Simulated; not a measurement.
**Zr2N3: a trial structure relaxed**

Aim: relax Zr2N3 from this start, A-type sesquioxide type (P-3m1, No. 164), and see where it ends.

Computed with an electronic-structure code (DFT PBE, scalar-relativistic, plane waves, PAW, unless a step's input says otherwise).

## Step 1: The system as given

Symmetry: P-3m1, No. 164, trigonal system. The conventional cell has a = 3.389 Å, b = 3.389 Å, c = 5.273 Å, α = 90.00°, β = 90.00°, γ = 120.00°. Around Zr (site symmetry 3m) lie 7 N at 2.04 to 2.34 Å. Around N (site symmetry -3m) lie 6 Zr at 2.34 Å. N (site symmetry 3m) is surrounded by 4 Zr at 2.04 to 2.11 Å.

Coordinates:

```cif
data_structure
_symmetry_space_group_name_H-M 'P 1'
_symmetry_Int_Tables_number 1
_cell_length_a 3.3892
_cell_length_b 3.3892
_cell_length_c 5.2730
_cell_angle_alpha 90.000
_cell_angle_beta 90.000
_cell_angle_gamma 120.000
_cell_volume 52.45
loop_
_atom_site_label
_atom_site_type_symbol
_atom_site_fract_x
_atom_site_fract_y
_atom_site_fract_z
_atom_site_occupancy
Zr1 Zr 0.33333 0.66667 0.24500 1
Zr2 Zr 0.66667 0.33333 0.75500 1
N1 N 0.00000 0.00000 0.00000 1
N2 N 0.33333 0.66667 0.64500 1
N3 N 0.66667 0.33333 0.35500 1
```

## Step 2: Quick check of gap, pressure and forces

input.yaml reads:

```yaml
crystal:
  lattice:
    - [3.3891637195, 0.0, 0.0]
    - [-1.6945818598, 2.9351018787, 0.0]
    - [0.0, 0.0, 5.2729882235]
  atoms:
    - { symbol: Zr, position: [0.3333333333, 0.6666666667, 0.245] }
    - { symbol: Zr, position: [0.6666666667, 0.3333333333, 0.755] }
    - { symbol: "N", position: [0.0, 0.0, 0.0] }
    - { symbol: "N", position: [0.3333333333, 0.6666666667, 0.645] }
    - { symbol: "N", position: [0.6666666667, 0.3333333333, 0.355] }
basis:
  ecutwfc: 420
kpoints:
  mp_grid: { grid: [6, 6, 4] }
hamiltonian:
  xc: pbe
scf:
  occupations: { method: gaussian, width: 0.1 }
  lower_state_search: "off"
output:
  forces: true
  stress: true
  eigenvalues: true
```

Started as:

```sh
$ dft run input.yaml --threads 1 --pin off --max-ram 2560MiB --backend cpu --events-out ev --progress --plain --runs-dir out
```

Log, cut to the lines that bear on the results:

```text
Warning: RAYON_NUM_THREADS=1 ignored (pool sized by the plan → 1); use --threads N
[...]
Pseudopotentials: kind: paw
Pseudopotential: Zr, paw, valence charge 12, recommended cutoff 420 eV (normal), Zr.paw
Pseudopotential: N, paw, valence charge 5, recommended cutoff 420 eV (normal), N.paw
Functional definition: PBE
[...]
Crystal: 5 atoms, lattice volume = 52.453 Å³
Basis set: ecut = 420 eV, 1049 PW (Γ), exchange–correlation on 48×48×72 points (8 copies of the dense FFT grid, shifted against one another)
Bands: 25, of which v1, the nominal top of the filled ones, is band 20 counted from 1 (19 counted from 0)
Symmetry: 12 space group operations
Space group: P-3m1 (ITA 164), of the structure as read, at distance tolerance 3.7e-5 Å
[...]
SCF converged after 7 iterations
Free energy (F): -9524.323090 eV
[...]
E sigma→0 (E₀):  -9524.312566 eV
Entropy (-TS):   -0.021049 eV (-4.210 meV/atom)
Fermi energy:    15.401234 eV
[...]
--- Forces (eV/Å), atoms counted from 1 ---
  atom   1  Zr    -0.00000000    -0.00000000    -0.17332056
  atom   2  Zr     0.00000000     0.00000000     0.17332056
  atom   3  N      0.00000000    -0.00000000     0.00000000
  atom   4  N     -0.00000000    -0.00000000     0.35983476
  atom   5  N      0.00000000     0.00000000    -0.35983476
[...]
--- Stress (GPa, compression-positive) ---
       39.277544       0.000000       0.000000
        0.000000      39.277544      -0.000000
        0.000000      -0.000000      44.754953
  P = ⅓ Tr σ = 41.1033 GPa (411.033 kbar)
--- Band table (eV; the first three rows and the last of 24) ---
[... band rows left out ...]
[...]
```

Wall time 2.3 s (1 thread of Intel Xeon Platinum 8375C at 2.90GHz (Ice Lake), shared host); peak memory 0.38 GiB.

The probe gives pressure 41.1 GPa, largest force 0.36 eV/Å, gap on this mesh none (metal). Stress or forces are large, so a loose relaxation on a coarse mesh comes first.

## Step 3: A loose first relaxation

Changes to input.yaml since step 2:

```diff
@@ -24 +24,6 @@
   eigenvalues: true
+relax:
+  adjacent_minimum: "off"
+  f_tol: 0.04
+  max_steps: 70
+  cell: { stress_tol: 0.4 }
```

Started as:

```sh
$ dft run input.yaml --threads 1 --pin off --max-ram 2560MiB --backend cpu --events-out ev --progress --plain --runs-dir out
```

Log:

```text
Warning: RAYON_NUM_THREADS=1 ignored (pool sized by the plan → 1); use --threads N
Engine: dft, x86_64-unknown-linux-gnu
[... 4 set-up lines as earlier in the session ...]
  parameter kappa = 0.804
  parameter beta = 0.06672455060314922
  exchange = pbe_x(kappa = kappa, mu = beta*pi^2/3)
  correlation = pbe_c(beta = beta)
Crystal: 5 atoms, lattice volume = 52.453 Å³
Basis set: ecut = 420 eV, 1049 PW (Γ), exchange–correlation on 48×48×72 points (8 copies of the dense FFT grid, shifted against one another)
Bands: 25, of which v1, the nominal top of the filled ones, is band 20 counted from 1 (19 counted from 0)
[... 2 set-up lines as earlier in the session ...]
k-points: 24 of 144
Non-local potential: Zr, projectors of the file, l = 0: 3, l = 1: 2, l = 2: 2, l = 3: 2
Non-local potential: N, projectors of the file, l = 0: 2, l = 1: 2, l = 2: 1
PAW form: soft (Blöchl's): semilocal exchange-correlation on the pseudo side does not see the compensation charge
PAW one-centre angular grid: Zr, 590 points (default); XC on 64 Gauss nodes
PAW one-centre angular grid: N, 110 points (default); XC on 64 Gauss nodes
Initial density: superposition of atomic densities (neutral atoms: chi_scale 0, normalization atom), corrected by the library's trained network
Initial wavefunctions: pseudopotential atomic-orbital guess
Functional: x = pbe(κ = 0.804, μ = 0.2195149727645171), c = pbe(β = 0.06672455060314922)
SCF iter   1: F=—  HF=-9524.328765 eV  |F-HF|=—  |Δ(HF+E_count)|=         —  Δρ=8.01e-3  dr2=4.83e-2  ethr=1.77e-3  ⟨swp⟩=5.0  Hψ=2611  notcnv=0
preconditioner: auto → Kerker (q_TF=auto, 2.597 Å⁻¹)  [metal: Δε(μ)=0.048 eV  Ē_g=16.686 eV  σ=0.100 eV  W_gap=0.26  n_scr=22 (ndim 8)  ℏωp=30.3 eV  f_vac=0.001  D(μ)=3.89/eV (n_scr^D=36)]
SCF iter   2: F=—  HF=-9524.325085 eV  |F-HF|=—  |Δ(HF+E_count)|=   3.68e-3  Δρ=4.23e-3  dr2=1.64e-2  ethr=1.24e-4  ⟨swp⟩=1.0  Hψ=792  notcnv=0
SCF iter   3: F=—  HF=-9524.323334 eV  |F-HF|=—  |Δ(HF+E_count)|=   1.75e-3  Δρ=8.16e-4  dr2=9.19e-4  ethr=4.20e-5  ⟨swp⟩=2.5  Hψ=806  notcnv=0
SCF iter   4: F=—  HF=-9524.323144 eV  |F-HF|=—  |Δ(HF+E_count)|=   1.90e-4  Δρ=2.67e-4  dr2=1.01e-4  ethr=2.36e-6  ⟨swp⟩=2.9  Hψ=920  notcnv=0
SCF iter   5: F=—  HF=-9524.323136 eV  |F-HF|=—  |Δ(HF+E_count)|=   7.61e-6  Δρ=8.24e-5  dr2=4.31e-6  ethr=2.59e-7  ⟨swp⟩=2.0  Hψ=777  notcnv=0
SCF iter   6: F=—  HF=-9524.323090 eV  |F-HF|=—  |Δ(HF+E_count)|=   4.59e-5  Δρ=2.09e-5  dr2=2.04e-7  ethr=1.11e-8  ⟨swp⟩=2.0  Hψ=903  notcnv=0
SCF iter   7: F=-9524.323090 eV  HF=-9524.323090 eV  |F-HF|=3.61e-9  |Δ(HF+E_count)|=   1.05e-7  Δρ=6.01e-6  dr2=1.45e-8  ethr=2.56e-10  ⟨swp⟩=8.0  Hψ=2500  notcnv=0
SCF 1 converged in 7 iterations: F = -9524.323090 eV  dr2 = 1.45e-8
relax step   1: F+E_penalty+E_count = -9524.32309022 eV  Δ(F+E_penalty+E_count) = +0.000e0 eV  max|allowed force component| = 3.598e-1 eV/Å  Δτ_max = 0.0000 Å  P = +41.103 GPa  Ω = 52.453 Å³  (7 SCF iters, dr2 threshold 1.00e-7 eV, accepted)
Crystal: 5 atoms, lattice volume = 58.534 Å³
Basis set: ecut = 420 eV, 1117 PW (Γ), exchange–correlation on 48×48×72 points (8 copies of the dense FFT grid, shifted against one another)
Initial density: handed on by an earlier stage of this run
Initial wavefunctions: those handed on with the density
iter 1 solved again at ethr=6.65e-4 eV; its pass at ethr=3.10e-3 eV (dr2=2.59e-1 eV) is discarded
SCF iter   1: F=—  HF=-9525.255025 eV  |F-HF|=—  |Δ(HF+E_count)|=         —  Δρ=1.88e-2  dr2=2.63e-1  ethr=6.65e-4  ⟨swp⟩=1.0  Hψ=3401  notcnv=0
preconditioner: auto → Kerker (q_TF=auto, 2.550 Å⁻¹)  [metal: Δε(μ)=0.013 eV  Ē_g=16.220 eV  σ=0.100 eV  W_gap=0.07  n_scr=22 (ndim 8)  ℏωp=28.7 eV  f_vac=0.003  D(μ)=4.01/eV (n_scr^D=36)]
SCF iter   2: F=—  HF=-9525.211466 eV  |F-HF|=—  |Δ(HF+E_count)|=   4.36e-2  Δρ=7.42e-3  dr2=5.92e-2  ethr=6.65e-4  ⟨swp⟩=2.4  Hψ=849  notcnv=0
SCF iter   3: F=—  HF=-9525.202281 eV  |F-HF|=—  |Δ(HF+E_count)|=   9.19e-3  Δρ=2.18e-3  dr2=7.53e-3  ethr=1.52e-4  ⟨swp⟩=2.2  Hψ=750  notcnv=0
SCF iter   4: F=—  HF=-9525.201423 eV  |F-HF|=—  |Δ(HF+E_count)|=   8.58e-4  Δρ=6.85e-4  dr2=6.68e-4  ethr=1.93e-5  ⟨swp⟩=2.6  Hψ=863  notcnv=0
SCF iter   5: F=—  HF=-9525.201449 eV  |F-HF|=—  |Δ(HF+E_count)|=   2.59e-5  Δρ=2.69e-4  dr2=5.98e-5  ethr=1.71e-6  ⟨swp⟩=2.2  Hψ=807  notcnv=0
SCF iter   6: F=—  HF=-9525.201476 eV  |F-HF|=—  |Δ(HF+E_count)|=   2.69e-5  Δρ=5.62e-5  dr2=1.93e-6  ethr=1.53e-7  ⟨swp⟩=2.0  Hψ=817  notcnv=0
SCF iter   7: F=-9525.201477 eV  HF=-9525.201477 eV  |F-HF|=2.00e-8  |Δ(HF+E_count)|=   1.45e-6  Δρ=1.35e-5  dr2=1.28e-7  ethr=1.28e-9  ⟨swp⟩=5.5  Hψ=2663  notcnv=0
SCF 2 converged in 7 iterations: F = -9525.201477 eV  dr2 = 1.28e-7
relax step   2: F+E_penalty+E_count = -9525.20147726 eV  Δ(F+E_penalty+E_count) = -8.784e-1 eV  max|allowed force component| = 3.505e-1 eV/Å  Δτ_max = 0.0408 Å  P = +8.964 GPa  Ω = 58.534 Å³  energy of the carried Pulay correction = -2.079e-2 eV  (7 SCF iters, dr2 threshold 5.00e-7 eV, accepted)
Crystal: 5 atoms, lattice volume = 60.425 Å³
Basis set: ecut = 420 eV, 1165 PW (Γ), exchange–correlation on 48×48×72 points (8 copies of the dense FFT grid, shifted against one another)
iter 1 solved again at ethr=4.16e-5 eV; its pass at ethr=3.10e-3 eV (dr2=1.62e-2 eV) is discarded
SCF iter   1: F=—  HF=-9525.270060 eV  |F-HF|=—  |Δ(HF+E_count)|=         —  Δρ=5.18e-3  dr2=1.66e-2  ethr=4.16e-5  ⟨swp⟩=1.0  Hψ=3342  notcnv=0
preconditioner: auto → Kerker (q_TF=auto, 2.536 Å⁻¹)  [metal: Δε(μ)=0.016 eV  Ē_g=16.122 eV  σ=0.100 eV  W_gap=0.09  n_scr=22 (ndim 8)  ℏωp=28.3 eV  f_vac=0.000  D(μ)=4.25/eV (n_scr^D=36)]
SCF iter   2: F=—  HF=-9525.266818 eV  |F-HF|=—  |Δ(HF+E_count)|=   3.24e-3  Δρ=1.86e-3  dr2=2.36e-3  ethr=4.16e-5  ⟨swp⟩=2.0  Hψ=761  notcnv=0
SCF iter   3: F=—  HF=-9525.266447 eV  |F-HF|=—  |Δ(HF+E_count)|=   3.71e-4  Δρ=6.17e-4  dr2=2.77e-4  ethr=6.05e-6  ⟨swp⟩=2.0  Hψ=773  notcnv=0
SCF iter   4: F=—  HF=-9525.266359 eV  |F-HF|=—  |Δ(HF+E_count)|=   8.78e-5  Δρ=1.34e-4  dr2=1.62e-5  ethr=7.09e-7  ⟨swp⟩=2.3  Hψ=1012  notcnv=0
SCF iter   5: F=—  HF=-9525.266367 eV  |F-HF|=—  |Δ(HF+E_count)|=   8.08e-6  Δρ=4.20e-5  dr2=2.21e-6  ethr=4.16e-8  ⟨swp⟩=2.2  Hψ=775  notcnv=0
SCF iter   6: F=-9525.266368 eV  HF=-9525.266368 eV  |F-HF|=1.39e-7  |Δ(HF+E_count)|=   8.95e-7  Δρ=1.30e-5  dr2=3.02e-7  ethr=1.28e-9  ⟨swp⟩=5.1  Hψ=2427  notcnv=0
SCF 3 converged in 6 iterations: F = -9525.266368 eV  dr2 = 3.02e-7
relax step   3: F+E_penalty+E_count = -9525.26636804 eV  Δ(F+E_penalty+E_count) = -6.489e-2 eV  max|allowed force component| = 2.447e-1 eV/Å  Δτ_max = 0.0061 Å  P = +1.688 GPa  Ω = 60.425 Å³  energy of the carried Pulay correction = -2.680e-2 eV  (6 SCF iters, dr2 threshold 5.00e-7 eV, accepted)
[... 10 lines left out ...]
relax step   4: F+E_penalty+E_count = -9525.27893704 eV  Δ(F+E_penalty+E_count) = -1.257e-2 eV  max|allowed force component| = 2.958e-1 eV/Å  Δτ_max = 0.0127 Å  P = +1.553 GPa  Ω = 60.625 Å³  energy of the carried Pulay correction = -2.742e-2 eV  (6 SCF iters, dr2 threshold 5.00e-7 eV, accepted)
[... 10 lines left out ...]
relax step   5: F+E_penalty+E_count = -9525.28390459 eV  Δ(F+E_penalty+E_count) = -4.968e-3 eV  max|allowed force component| = 8.374e-2 eV/Å  Δτ_max = 0.0091 Å  P = -0.049 GPa  Ω = 60.968 Å³  energy of the carried Pulay correction = -2.849e-2 eV  (6 SCF iters, dr2 threshold 5.00e-7 eV, accepted)
[... 11 lines left out ...]
relax step   6: F+E_penalty+E_count = -9525.28505491 eV  Δ(F+E_penalty+E_count) = -1.150e-3 eV  max|allowed force component| = 6.123e-3 eV/Å  Δτ_max = 0.0053 Å  P = +0.016 GPa  Ω = 60.927 Å³  energy of the carried Pulay correction = -2.836e-2 eV  (6 SCF iters, dr2 threshold 4.38e-7 eV, accepted)
[... 12 lines left out ...]
relax step   7: F+E_penalty+E_count = -9525.34665712 eV  Δ(F+E_penalty+E_count) = -6.160e-2 eV  max|allowed force component| = 7.757e-3 eV/Å  Δτ_max = 0.0000 Å  P = +1.243 GPa  Ω = 60.927 Å³  stress off target by 1.69e0 GPa  SCF on the basis re-selected at this cell (its energy is not comparable with the rows above)  (6 SCF iters)
[... 12 lines left out ...]
relax step   8: F+E_penalty+E_count = -9525.34754353 eV  Δ(F+E_penalty+E_count) = -8.864e-4 eV  max|allowed force component| = 1.212e-2 eV/Å  Δτ_max = 0.0017 Å  P = -0.057 GPa  Ω = 61.369 Å³  energy of the carried Pulay correction = -1.277e-3 eV  (6 SCF iters, dr2 threshold 5.00e-7 eV, accepted)
iter 1 solved again at ethr=5.43e-9 eV; its pass at ethr=3.10e-3 eV (dr2=2.12e-6 eV) is discarded
SCF iter   1: F=—  HF=-9525.349062 eV  |F-HF|=—  |Δ(HF+E_count)|=         —  Δρ=5.01e-5  dr2=2.41e-7  ethr=5.43e-9  ⟨swp⟩=3.4  Hψ=4385  notcnv=0
preconditioner: auto → Kerker (q_TF=auto, 2.530 Å⁻¹)  [metal: Δε(μ)=0.015 eV  Ē_g=16.067 eV  σ=0.100 eV  W_gap=0.08  n_scr=22 (ndim 8)  ℏωp=28.0 eV  f_vac=0.000  D(μ)=4.56/eV (n_scr^D=42)]
SCF iter   2: F=—  HF=-9525.349002 eV  |F-HF|=—  |Δ(HF+E_count)|=   6.04e-5  Δρ=2.52e-5  dr2=5.29e-8  ethr=6.18e-10  ⟨swp⟩=2.0  Hψ=1073  notcnv=0
SCF iter   3: F=—  HF=-9525.349002 eV  |F-HF|=—  |Δ(HF+E_count)|=   3.56e-7  Δρ=5.17e-6  dr2=8.40e-9  ethr=1.36e-10  ⟨swp⟩=2.0  Hψ=875  notcnv=0
iter 4 did not close the SCF: its close was put off for the readings that it lacked (scf_convergence_deferred on its scf_iter line)
SCF iter   4: F=-9525.349002 eV  HF=-9525.349002 eV  |F-HF|=9.99e-10  |Δ(HF+E_count)|=   1.15e-8  Δρ=8.37e-7  dr2=1.89e-9  ethr=2.15e-11  ⟨swp⟩=2.1  Hψ=803  notcnv=0
iter 5 did not close the SCF: its close was put off for the readings that it lacked (scf_convergence_deferred on its scf_iter line)
SCF iter   5: F=-9525.349002 eV  HF=-9525.349002 eV  |F-HF|=8.00e-11  |Δ(HF+E_count)|=  1.15e-10  Δρ=2.87e-7  dr2=1.59e-10  ethr=4.84e-12  ⟨swp⟩=2.2  Hψ=797  notcnv=0
SCF iter   6: F=-9525.349002 eV  HF=-9525.349002 eV  |F-HF|=0.00e0  |Δ(HF+E_count)|=  7.28e-12  Δρ=6.05e-8  dr2=1.90e-12  ethr=1.00e-12  ⟨swp⟩=1.5  Hψ=1581  notcnv=0
SCF 9 converged in 6 iterations: F = -9525.349002 eV  dr2 = 1.90e-12
relax step   9: F+E_penalty+E_count = -9525.34900199 eV  Δ(F+E_penalty+E_count) = -1.458e-3 eV  max|allowed force component| = 1.227e-2 eV/Å  Δτ_max = 0.0000 Å  P = -0.049 GPa  Ω = 61.369 Å³  stress off target by 9.03e-2 GPa  SCF on the basis re-selected at this cell (its energy is not comparable with the rows above)  (6 SCF iters)
basis re-selected at this cell: Δ(F+E_penalty+E_count) = -1.458e-3 eV, ΔP = +0.007 GPa vs the last step (what re-selecting the basis moved, of the pressure what is left beyond the Pulay correction that the steps carried, after the strain that the cell walked since its last selection, with what the two solves' SCF thresholds leave and, on support functions, any second-order correction that the steps lacked; it is no measure of the basis error at this ecutwfc). This SCF's stress stands 9.03e-2 GPa from its target on what of the cell is left free (relax.cell.stress_tol is 4.00e-1 GPa) and its largest allowed force component is 1.23e-2 eV/Å (relax.f_tol is 4.00e-2 eV/Å): within both
SCF converged after 6 iterations
Free energy (F): -9525.349002 eV
Harris-Foulkes:  -9525.349002 eV  (|F-HF|=0.00e0)
Internal energy: -9525.326181 eV  (E = F + TS)
E sigma→0 (E₀):  -9525.337592 eV
Entropy (-TS):   -0.022821 eV (-4.564 meV/atom)
Fermi energy:    12.615658 eV
--- Per-component energies (eV) ---
  E_band       = -122.764769
  E_kinetic    = 1058.790213
  E_local      = -1648.371925  (includes V_loc(G=0)·N_el)
  E_nonlocal   = 291.234027
  E_hartree    = 502.030633
  E_xc         = -506.288170
  E_vxc        = -614.475595  (∫ρ·V_xc dr)
  E_paw        = -6286.711856  (= ΣΔE_a)
  E_vpaw       = -214.003101  (= ΣTr[D̂ρ^β])
  E_aug_tail   = 0.000334  (compensation charges beyond the density's cutoff)
  E_ewald      = -2936.009436
  E_smearing   = -0.022821  (= −TS)
  E_closure    = 0.000000  (closes the sum)
  Σ components = -9525.349002   (vs F -9525.349002, Δ=0.00e0)
--- Forces (eV/Å), atoms counted from 1 ---
  atom   1  Zr    -0.00000000     0.00000000     0.00104043
  atom   2  Zr     0.00000000    -0.00000000    -0.00104043
  atom   3  N      0.00000000    -0.00000000     0.00000000
  atom   4  N     -0.00000000     0.00000000     0.01226970
  atom   5  N      0.00000000    -0.00000000    -0.01226970
  max |Σ_I F_I| component: 3.70e-17 eV/Å
--- Stress (GPa, compression-positive) ---
       -0.090269       0.000000      -0.000000
        0.000000      -0.090269       0.000000
       -0.000000       0.000000       0.032987
  P = ⅓ Tr σ = -0.0492 GPa (-0.492 kbar)
--- Band table (eV; the first three rows and the last of 24) ---
  k-point 0: bands = ["-35.1968", "-35.1442", "-13.6387", "-13.1008", "-13.1008", "-13.0625", "-13.0347", "-13.0347", "-1.4587", "0.0597", "1.0358", "9.0059", "9.1800", "9.1800", "9.1853", "9.1853", "10.2830", "12.5733", "12.5733", "13.6022", "15.2489", "15.2489", "15.9445", "17.5061", "17.5061"]
  k-point 1: bands = ["-35.1894", "-35.1516", "-13.5648", "-13.1467", "-13.0926", "-13.0926", "-13.0429", "-13.0429", "-1.2443", "-0.1729", "1.0742", "8.4735", "8.7714", "8.7714", "9.6327", "9.6327", "11.0309", "12.5813", "12.5813", "13.0469", "15.5266", "15.5266", "16.0826", "17.0028", "17.0028"]
  k-point 2: bands = ["-35.1751", "-35.1660", "-13.4284", "-13.2933", "-13.0798", "-13.0798", "-13.0558", "-13.0558", "-0.7706", "-0.6616", "1.1096", "8.1388", "8.6133", "8.6133", "9.8242", "9.8242", "11.9107", "12.2337", "12.6178", "12.6178", "15.9018", "15.9018", "16.2492", "16.4525", "16.4525"]
  k-point 23: bands = ["-35.1241", "-35.1241", "-13.6046", "-13.6046", "-13.3671", "-13.3658", "-13.1634", "-13.1634", "0.4231", "0.4231", "0.5174", "8.4389", "8.4389", "9.0618", "10.4816", "11.1498", "11.1498", "11.9108", "11.9108", "12.1742", "15.6399", "16.1045", "17.9260", "17.9260", "18.2548"]
--- Relaxed structure (7 steps of the walk, 7 accepted, 2 SCFs on fresh bases) ---
  F+E_penalty+E_count = -9525.34900199 eV   max|allowed force component| = 1.227e-2 eV/Å   (the final SCF, on the basis selected at the relaxed cell)
  cell:  # Å, volume = 61.3691 Å³
    - [3.500520298181417, 2.981601761963518e-11, 4.0047768215569466e-17]
    - [-1.75026014911653, 3.031539504673278, -2.0023884107904624e-17]
    - [6.230782212205615e-17, 3.1533579485489176e-28, 5.783009613443155]
  atoms:
    - { symbol: Zr, position: [0.3333333333333333, 0.6666666666666666, 0.25139996509348006] }
    - { symbol: Zr, position: [0.6666666666666666, 0.33333333333333337, 0.74860003490652] }
    - { symbol: N, position: [8.055869589490002e-35, 5.030647492691917e-35, -3.289829983396714e-19] }
    - { symbol: N, position: [0.3333333333333333, 0.6666666666666666, 0.6459065087958991] }
    - { symbol: N, position: [0.6666666666666666, 0.33333333333333337, 0.35409349120410094] }
```

It took 20 s on 1 thread of Intel Xeon Platinum 8375C at 2.90GHz (Ice Lake), shared host; peak memory 0.4 GiB.

The steps of the relaxation:

| step | energy from step 1 (eV/cell) | largest force component (eV/Å) | pressure (GPa) | volume (Å³) |
| --- | --- | --- | --- | --- |
| 1 | 0.0000 | 0.3598 | 41.10 | 52.45 |
| 2 | -0.8784 | 0.3505 | 8.96 | 58.53 |
| 3 | -0.9433 | 0.2447 | 1.69 | 60.42 |
| 4 | -0.9558 | 0.2958 | 1.55 | 60.62 |
| 5 | -0.9608 | 0.0837 | -0.05 | 60.97 |
| 6 | -0.9620 | 0.0061 | 0.02 | 60.93 |
| 7 | -1.0236 | 0.0078 | 1.24 | 60.93 |
| 8 | -1.0245 | 0.0121 | -0.06 | 61.37 |
| 9 | -1.0259 | 0.0123 | -0.05 | 61.37 |

Step 1 is the start. Steps 7, 9 each repeat the geometry before them on a plane-wave basis chosen anew, so the energy can jump there without any move.

|  | before | after | change |
| --- | --- | --- | --- |
| a (Å) | 3.389 | 3.501 | +3.3 % |
| b (Å) | 3.389 | 3.501 | +3.3 % |
| c (Å) | 5.273 | 5.783 | +9.7 % |
| volume (Å³/atom) | 10.49 | 12.27 | +17.0 % |
| shortest distance (Å) | 2.041 | 2.106 | +3.2 % |
| space group (0.01 Å) | P-3m1 | P-3m1 | same |

The run keeps the 12 symmetry operations of the start, so it could not have lowered the symmetry.

(Continued in part 2 of 3.)
